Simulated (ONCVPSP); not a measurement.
**An ONCV potential for Zr, from input to tests**

Task: generate the file, and judge it by its errors in other configurations, its logarithmic derivatives, its ghosts and its cutoff.

Method: ONCVPSP 4.0.1.1 (patched build), PBE, scalar-relativistic.

## (1) The design

The settings as typed:

```
element                 : zirconium (Zr, Z = 40)
type                    : optimised norm-conserving Vanderbilt (ONCV)
frozen core             : [Ar] 3d10
valence charge          : 12
reference configuration : 4s2 4p6 4d2 5s2
partial waves           : 4s+5s: rc 1.90 bohr, ncon 4, nbas 8, qcut 7.9 1/bohr, 2 projectors; 4p: rc 1.40 bohr, ncon 5, nbas 8, qcut 5.1 1/bohr, 2 projectors, debl 0.5 Ha; 4d: rc 2.95 bohr, ncon 4, nbas 8, qcut 6 1/bohr, 1 projector
local potential         : polynomial inside 1.25 bohr (lpopt 5, dvloc0 0 Ha)
core correction         : Teter function, fcfact 1.75, rcfact 1.65
```

The nodes and maxima of the atom's own shells, from an earlier all-electron run, set the scale for the radii.

All-electron outer shells of the reference configuration (PBE, scalar-relativistic, ld1.x):

```json
{"shell": "3d", "level (eV)": "-174.71", "outermost node (bohr)": "–", "outermost maximum (bohr)": "0.35"}
{"shell": "4s", "level (eV)": "-54.50", "outermost node (bohr)": "0.55", "outermost maximum (bohr)": "1.08"}
{"shell": "4p", "level (eV)": "-32.46", "outermost node (bohr)": "0.56", "outermost maximum (bohr)": "1.17"}
{"shell": "5s", "level (eV)": "-4.44", "outermost node (bohr)": "1.47", "outermost maximum (bohr)": "3.15"}
{"shell": "4d", "level (eV)": "-3.60", "outermost node (bohr)": "0.58", "outermost maximum (bohr)": "1.59"}
{"shell": "5p", "level (eV)": "-1.47", "outermost node (bohr)": "1.70", "outermost maximum (bohr)": "4.15"}
```

## (2) Generating the potential

Contents of Zr.dat:

```
# ATOM AND REFERENCE CONFIGURATION
# atsym  z   nc   nv     iexc    psfile
  Zr 40.00    6    4        4      upf
#
#   n    l    f
    1    0    2.00
    2    0    2.00
    2    1    6.00
    3    0    2.00
    3    1    6.00
    3    2   10.00
    4    0    2.00
    4    1    6.00
    4    2    2.00
    5    0    2.00
#
# PSEUDOPOTENTIAL AND OPTIMIZATION
# lmax
    2
#
#   l,   rc,      ep,       ncon, nbas, qcut
    0    1.90    0.00    4    8    7.90
    1    1.40    0.00    5    8    5.10
    2    2.95    0.00    4    8    6.00
#
# LOCAL POTENTIAL
# lloc, lpopt,  rc(5),   dvloc0
    4    5    1.25    0.00
#
# VANDERBILT-KLEINMAN-BYLANDER PROJECTORs
# l, nproj, debl
    0    2    3.90
    1    2    0.50
    2    1    1.60
#
# MODEL CORE CHARGE
# icmod, fcfact, rcfact
    3    1.75    1.65
#
# LOG DERIVATIVE ANALYSIS
# epsh1, epsh2, depsh
   -4.00    5.00    0.02
#
# OUTPUT GRID
# rlmax, drl
    6.00    0.01
#
# TEST CONFIGURATIONS
# ncnf
    4
# nvcnf
#   n    l    f
    4
    4    0    2.00
    4    1    6.00
    4    2    2.00
    5    0    1.00
#
    4
    4    0    2.00
    4    1    6.00
    4    2    2.00
    5    0    0.00
#
    4
    4    0    2.00
    4    1    6.00
    4    2    1.00
    5    0    0.00
#
    5
    4    0    2.00
    4    1    6.00
    4    2    2.00
    5    0    0.00
    5    1    2.00
#
```

Run with:

```console
$ oncvpsp.x < Zr.dat > Zr.out
```

The output, Zr.out (without the consistency checks and plot data):

```text
ONCVPSP  (Optimized Norm-Conservinng Vanderbilt PSeudopotential)
scalar-relativistic version 4.0.1.1, modified

#   n    l    f        energy (Ha)
    1    0    2.00    -6.5506183E+02
    2    0    2.00    -9.0765108E+01
    2    1    6.00    -8.0938731E+01
    3    0    2.00    -1.4875042E+01
    3    1    6.00    -1.1673703E+01
    3    2   10.00    -6.4203814E+00
    4    0    2.00    -2.0030206E+00
    4    1    6.00    -1.1929449E+00
    4    2    2.00    -1.3226204E-01
    5    0    2.00    -1.6314901E-01

Reference configufation results
  iterations    22
  all-electron total energy (Ha)   -3.59853098D+03

Begin loop to  construct optimized pseudo wave functions
and semi-local pseudopoentials for all angular momenta

Calculating optimized projector #   1

 for l=   0

    Fraction of norm inside rc  0.935069
    Optimizing pswf for qcut=   7.89 a_B^-1,  ecut=  31.16 Ha
    Residual kinetic energy error=  2.65D-08 Ha

    Energy error per electron        Cutoff
         Ha          eV             Ha
         0.01000     0.27211       13.53
         0.00100     0.02721       18.13
         0.00010     0.00272       21.63
         0.00001     0.00027       24.78

Calculating optimized projector #   2

 for l=   0

    Fraction of norm inside rc  0.053215
    Optimizing pswf for qcut=   7.89 a_B^-1,  ecut=  31.16 Ha
    Residual kinetic energy error=  1.66D-08 Ha

    Energy error per electron        Cutoff
         Ha          eV             Ha
         0.01000     0.27211        9.89
         0.00100     0.02721       15.86
         0.00010     0.00272       20.41
         0.00001     0.00027       24.11

WARNING wellstate: negative energy specified for n= 5 l=  1
WARNING scattering state with energy  0.25000000
WARNING will be used for the first projector

   Wellstate for l =  1  n =  5
     eigenvalue =   0.2500
     asymptotic potential =   0.7500
     half-point radius =  3.9509

Calculating optimized projector #   1

 for l=   1

    Fraction of norm inside rc  0.577152
    Optimizing pswf for qcut=   5.10 a_B^-1,  ecut=  13.01 Ha
    Residual kinetic energy error=  1.58D-02 Ha

    Energy error per electron        Cutoff
         Ha          eV             Ha
         0.01000     0.27211       16.29
         0.00100     0.02721       76.85
         0.00010     0.00272       95.65
         0.00001     0.00027      107.46

Calculating optimized projector #   2

 for l=   1

    Fraction of norm inside rc  0.084988
    Optimizing pswf for qcut=   5.10 a_B^-1,  ecut=  13.01 Ha
    Residual kinetic energy error=  4.21D-03 Ha

    Energy error per electron        Cutoff
         Ha          eV             Ha
         0.01000     0.27211        7.01
         0.00100     0.02721       21.34
         0.00010     0.00272       79.17
         0.00001     0.00027      129.39

Calculating optimized projector #   1

 for l=   2

    Fraction of norm inside rc  0.774173
    Optimizing pswf for qcut=   6.00 a_B^-1,  ecut=  18.02 Ha
    Residual kinetic energy error=  7.37D-09 Ha

    Energy error per electron        Cutoff
         Ha          eV             Ha
         0.01000     0.27211        8.18
         0.00100     0.02721       10.58
         0.00010     0.00272       12.66
         0.00001     0.00027       14.28

Construct Vanderbilt / Kleinmman-Bylander projectors

B matrix Hermiticity error, ll=   0
   1   2    1.3619E-04

  Orthonormal projector coefficients  1.0311E+01  1.3484E+00

B matrix Hermiticity error, ll=   1
   1   2    1.4067E-04

  Orthonormal projector coefficients  1.7493E+01  4.6626E+00

Model core correction analysis
  based on d2Exc/dn_idn_j

d2excae - all-electron derivatives

   -3.426528D-02   -3.029728D-02   -1.389664D-02   -2.031792D-03
   -3.029746D-02   -2.888208D-02   -1.630839D-02   -2.689675D-03
   -1.389669D-02   -1.630843D-02   -1.900749D-02   -1.276904D-02
   -2.031528D-03   -2.689091D-03   -1.276576D-02   -2.559398D-02

d2excps - pseudofunction derivatives with no core correction

   -4.013441D-02   -3.351039D-02   -1.381254D-02   -2.705673D-03
   -3.351132D-02   -3.106408D-02   -1.656521D-02   -3.061886D-03
   -1.381259D-02   -1.656516D-02   -1.988006D-02   -1.280074D-02
   -2.705573D-03   -3.061354D-03   -1.279751D-02   -2.563402D-02

rms 2nd derivative error    1.967825E-03

rmatch, rhocmatch    0.8394    7.4266

Teter function model core charge with specified parameters

d2excps - pseudofunction derivatives with core correction

   -3.193719D-02   -2.828724D-02   -1.279883D-02   -2.053638D-03
   -2.828730D-02   -2.745674D-02   -1.578805D-02   -2.672995D-03
   -1.279871D-02   -1.578799D-02   -1.965092D-02   -1.272509D-02
   -2.053380D-03   -2.672421D-03   -1.272184D-02   -2.557103D-02

rms 2nd derivative error    1.086992E-03

Pseudoatom total energy  -47.105512

Diagnostic tests using Vanderbilt-Kleinman-Bylander pseudopotentials
  1 or more projectors used as specified by nproj input data

   l    rcore       rmatch      e in        delta e   norm test  slope test

   0   1.9049411   1.9627792  -2.0030206   0.0000007   1.0001176   1.0001129
   0   1.9049411   1.9627792  -0.1631490   0.0000022   1.0000296   1.0000245

   1   1.4040563   1.4466865  -1.1929449  -0.0000124   1.0001005   1.0001299
   1   1.4040563   1.4466865   0.2500000   0.0000014   1.0002667   1.0002667

   2   2.9657335   3.0557796  -0.1322620  -0.0000002   0.9999995   1.0000024

 Testing for bound ghosts
   n   l    E NL Schr. Eq   E Basis Diag.   E Cutoff

   1   0       -2.003020       -2.003019     72.80
   2   0       -0.163147       -0.114725     72.80

   2   1       -1.192957       -1.191950    153.19

   3   2       -0.132262       -0.131949     29.38

 Testing for highly-localized positive-energy ghosts
       l    <radius>/rc     E Basis Diag.   E Cutoff

       0        0.608768        6.405619     72.80  WARNING - GHOST(+)

Test configuration 0

   n   l     f        eae           eps        diff
   1   0  2.0000 -655.06182565
   2   0  2.0000  -90.76510844
   2   1  6.0000  -80.93873135
   3   0  2.0000  -14.87504184
   3   1  6.0000  -11.67370344
   3   2 10.0000   -6.42038136
   4   0  2.0000   -2.00302059   -2.00301988    7.14D-07
   4   1  6.0000   -1.19294487   -1.19295727   -1.24D-05
   4   2  2.0000   -0.13226204   -0.13226225   -2.06D-07
   5   0  2.0000   -0.16314901   -0.16314677    2.24D-06

    Total energies and differences
      AE_ref= -3.59853098D+03  AE_tst= -3.59853098D+03  dif=  0.00D+00
      PS_ref= -4.71055122D+01  PS_tst= -4.71055122D+01  dif=  2.84D-14
      PSP excitation error= -2.84D-14

Test configuration 1

   n   l     f        eae           eps        diff
   1   0  2.0000 -655.30965741
   2   0  2.0000  -91.01055422
   2   1  6.0000  -81.18433961
   3   0  2.0000  -15.12067150
   3   1  6.0000  -11.91930684
   3   2 10.0000   -6.66581313
   4   0  2.0000   -2.24831199   -2.24924408   -9.32D-04
   4   1  6.0000   -1.43842228   -1.43897158   -5.49D-04
   4   2  2.0000   -0.36685036   -0.36704838   -1.98D-04
   5   0  1.0000   -0.36546398   -0.36551795   -5.40D-05

    Total energies and differences
      AE_ref= -3.59853098D+03  AE_tst= -3.59826868D+03  dif=  2.62D-01
      PS_ref= -4.71055122D+01  PS_tst= -4.68431643D+01  dif=  2.62D-01
      PSP excitation error= -5.22D-05

Test configuration 2

   n   l     f        eae           eps        diff
   1   0  2.0000 -655.60251622
   2   0  2.0000  -91.30033187
   2   1  6.0000  -81.47432123
   3   0  2.0000  -15.41027674
   3   1  6.0000  -12.20886567
   3   2 10.0000   -6.95516886
   4   0  2.0000   -2.53524430   -2.53766077   -2.42D-03
   4   1  6.0000   -1.72426830   -1.72575382   -1.49D-03
   4   2  2.0000   -0.63575278   -0.63632132   -5.69D-04

    Total energies and differences
      AE_ref= -3.59853098D+03  AE_tst= -3.59779313D+03  dif=  7.38D-01
      PS_ref= -4.71055122D+01  PS_tst= -4.63673718D+01  dif=  7.38D-01
      PSP excitation error= -2.95D-04

Test configuration 3

   n   l     f        eae           eps        diff
   1   0  2.0000 -656.08533336
   2   0  2.0000  -91.79080617
   2   1  6.0000  -81.96427541
   3   0  2.0000  -15.89506819
   3   1  6.0000  -12.69360910
   3   2 10.0000   -7.44067902
   4   0  2.0000   -2.99690707   -2.99576380    1.14D-03
   4   1  6.0000   -2.17450472   -2.17336840    1.14D-03
   4   2  1.0000   -1.03641332   -1.03392228    2.49D-03

    Total energies and differences
      AE_ref= -3.59853098D+03  AE_tst= -3.59696163D+03  dif=  1.57D+00
      PS_ref= -4.71055122D+01  PS_tst= -4.55364771D+01  dif=  1.57D+00
      PSP excitation error=  3.14D-04

Test configuration 4

   n   l     f        eae           eps        diff
   1   0  2.0000 -655.15067730
   2   0  2.0000  -90.85228225
   2   1  6.0000  -81.02589280
   3   0  2.0000  -14.96289892
   3   1  6.0000  -11.76151053
   3   2 10.0000   -6.50802880
   4   0  2.0000   -2.09080759   -2.09187808   -1.07D-03
   4   1  6.0000   -1.28019648   -1.28079361   -5.97D-04
   4   2  2.0000   -0.20600218   -0.20614955   -1.47D-04
   5   1  2.0000   -0.09316890   -0.09317481   -5.91D-06

    Total energies and differences
      AE_ref= -3.59853098D+03  AE_tst= -3.59830261D+03  dif=  2.28D-01
      PS_ref= -4.71055122D+01  PS_tst= -4.68770559D+01  dif=  2.28D-01
      PSP excitation error= -8.77D-05
```

Run time: 3.9 s. Hardware: 1 thread of Neoverse-V2, shared host.

The projector energies used in the p channel were -1.193, 0.250 Ha; the program set a typed value aside.

All-electron and pseudo partial waves u(r) = r·R(r), from the program's wave files:

| r (bohr) | 4p AE | 4p PS | 4d AE | 4d PS |
| --- | --- | --- | --- | --- |
| 0.148 | 0.1124 | 0.0272 | -0.1813 | 0.0030 |
| 0.295 | -0.4637 | 0.1197 | -0.3010 | 0.0225 |
| 0.443 | -0.3505 | 0.2666 | -0.1895 | 0.0706 |
| 0.590 | 0.0797 | 0.4260 | 0.0129 | 0.1497 |
| 0.738 | 0.4946 | 0.6004 | 0.2177 | 0.2551 |
| 0.885 | 0.7771 | 0.7850 | 0.3872 | 0.3728 |
| 1.033 | 0.9257 | 0.9222 | 0.5150 | 0.4884 |
| 1.180 | 0.9669 | 0.9664 | 0.6011 | 0.5861 |
| 1.328 | 0.9360 | 0.9359 | 0.6530 | 0.6574 |
| 1.475 | 0.8634 | 0.8633 | 0.6778 | 0.6979 |
| 1.623 | 0.7699 | 0.7699 | 0.6830 | 0.7105 |
| 1.770 | 0.6713 | 0.6712 | 0.6743 | 0.7012 |
| 1.918 | 0.5747 | 0.5747 | 0.6563 | 0.6774 |
| 2.065 | 0.4865 | 0.4864 | 0.6324 | 0.6463 |
| 2.213 | 0.4073 | 0.4073 | 0.6049 | 0.6124 |
| 2.360 | 0.3390 | 0.3390 | 0.5758 | 0.5790 |
| 2.508 | 0.2802 | 0.2802 | 0.5458 | 0.5468 |
| 2.655 | 0.2309 | 0.2309 | 0.5161 | 0.5163 |
| 2.802 | 0.1896 | 0.1896 | 0.4870 | 0.4870 |
| 2.950 | 0.1550 | 0.1550 | 0.4586 | 0.4586 |
| 3.098 | 0.1265 | 0.1264 | 0.4311 | 0.4311 |
| 3.245 | 0.1031 | 0.1030 | 0.4049 | 0.4049 |
| 3.393 | 0.0837 | 0.0837 | 0.3797 | 0.3797 |
| 3.540 | 0.0680 | 0.0680 | 0.3557 | 0.3557 |
| 3.688 | 0.0551 | 0.0550 | 0.3327 | 0.3327 |
| 3.835 | 0.0446 | 0.0446 | 0.3110 | 0.3110 |

Densities times 4π (e/bohr³); a dash where the program caps the true core:

| r (bohr) | pseudo valence | true core | model core |
| --- | --- | --- | --- |
| 0.148 | 1.099 | – | 12.53 |
| 0.443 | 3.925 | – | 9.375 |
| 0.738 | 6.633 | 18.39 | 5.156 |
| 1.033 | 7.189 | 1.318 | 2.001 |
| 1.328 | 4.435 | 0.0995 | 0.5027 |
| 1.623 | 2.097 | 0.008128 | 0.06646 |
| 1.918 | 0.9463 | 0.0007054 | 0.00201 |
| 2.213 | 0.4648 | 6.442e-05 | 0.0002095 |
| 2.508 | 0.2648 | 6.119e-06 | 0.0001133 |
| 2.802 | 0.1722 | 6e-07 | 7.54e-07 |
| 3.098 | 0.1203 | 1e-07 | 1.122e-05 |
| 3.393 | 0.08674 | 0 | 4.004e-07 |
| 3.688 | 0.06291 | 0 | 1.243e-06 |

## (3) Transferability, from the output's test configurations

The tests as a table, with energies relative to 4s2 4p6 4d2 5s2.

```csv
valence configuration,charge,ΔE all-electron (eV),error AE − PS (meV)
4s2 4p6 4d2 5s1,+1,7.137,-1.4
4s2 4p6 4d2 5s0,+2,20.078,-8.0
4s2 4p6 4d1 5s0,+3,42.704,+8.5
4s2 4p6 4d2 5s0 5p2,0,6.214,-2.4
```

## (4) Scattering by logarithmic derivatives

Taken from the files of the generation run. The phase is arctan(r·R′/R) of the radial function R, unwrapped, with energies in Ha. A pole is an energy at which the radial function vanishes at the test radius. The pseudo phase is shifted by a multiple of π to meet the all-electron one at the reference energy. Levels narrower than the energy grid can be missing from the poles. The last column is the largest difference on the grid between −0.5 and +0.5 Ha.

```tsv
channel	radius (bohr)	reference (Ha)	poles AE	poles PS	window around the reference with phases within 0.05 rad (Ha)	largest difference near zero (rad)
s	1.93	-0.16	-1.63	-1.63, 4.86	the whole range	0.000
p	1.42	-1.19	1.49	1.49	the whole range	0.000
d	3.00	-0.13	0.07, 2.30	0.07, 2.53	below 0.6	0.009
```

Phases (rad) along the scan:

| E (Ha) | d AE | d PS | s AE | s PS |
| --- | --- | --- | --- | --- |
| -3.98 | 1.436 | 1.436 | 1.255 | 1.255 |
| -3.50 | 1.425 | 1.425 | 1.186 | 1.186 |
| -3.02 | 1.412 | 1.412 | 1.030 | 1.030 |
| -2.54 | 1.395 | 1.395 | 0.353 | 0.353 |
| -2.06 | 1.371 | 1.371 | -1.251 | -1.251 |
| -1.58 | 1.333 | 1.333 | -1.590 | -1.590 |
| -1.10 | 1.264 | 1.264 | -1.724 | -1.724 |
| -0.62 | 1.059 | 1.060 | -1.832 | -1.832 |
| -0.14 | -1.121 | -1.121 | -1.965 | -1.965 |
| 0.34 | -1.823 | -1.814 | -2.196 | -2.196 |
| 0.82 | -3.000 | -2.816 | -2.729 | -2.730 |
| 1.30 | -4.397 | -4.340 | -3.643 | -3.645 |
| 1.78 | -4.611 | -4.580 | -4.168 | -4.170 |
| 2.26 | -4.706 | -4.675 | -4.388 | -4.390 |
| 2.74 | -4.786 | -4.739 | -4.501 | -4.504 |
| 3.22 | -4.916 | -4.805 | -4.571 | -4.574 |
| 3.70 | -5.629 | -4.913 | -4.620 | -4.624 |
| 4.18 | -7.514 | -5.324 | -4.657 | -4.663 |
| 4.66 | -7.719 | -7.299 | -4.688 | -4.698 |

## (5) Plane-wave cutoff and ghosts

From the same output: the cutoffs (Ha) at which the residual kinetic energy of the hardest occupied pseudo-wave falls to 1 and 0.1 mHa per electron are 77 Ha and 96 Ha.

The program's own ghost test: no bound ghost flagged; GHOST(+) flagged for s at 174.3 eV.

Cutoff (Ha) at which the first wave of each channel reaches a given error (Ha per electron):

| error | s | p | d |
| --- | --- | --- | --- |
| 1.0e-02 | 13.5 | 16.3 | 8.2 |
| 3.2e-03 | 15.9 | 40.5 | 9.4 |
| 1.0e-03 | 18.1 | 76.8 | 10.6 |
| 3.2e-04 | 20.0 | 87.8 | 11.6 |
| 1.0e-04 | 21.6 | 95.7 | 12.7 |
| 3.2e-05 | 23.2 | 102.1 | 13.5 |
| 1.0e-05 | 24.8 | 107.5 | 14.3 |

## (6) Results

```
                                                quantity                          value
  cutoffs for 1 and 0.1 mHa per electron, occupied waves                77 Ha and 96 Ha
                                            bound ghosts                     none found
                                          GHOST(+) flags                    s at 174 eV
                            largest test error (AE − PS)  +8.5 meV, for 4s2 4p6 4d1 5s0
largest phase difference near zero energy, channels read                      0.009 rad
 rms error of d²Exc/dn², without and with the model core              1.97 and 1.09 mHa
                 projector energies reset by the program            p: -1.193, 0.250 Ha
```

In words: The worst unpolarised test, 4s2 4p6 4d1 5s0, is off by 8.5 meV on 42.7 eV; by total energies transferability rates as good. It counts as very hard, with 77 Ha needed at the looser tolerance. At the looser tolerance the 4p wave is the slowest; 4s needs 18 Ha. The program's ghost test flags no bound state. Near zero energy the phases of the channels with partial waves agree within 0.009 rad. The program also flags highly localised states, GHOST(+) (s).
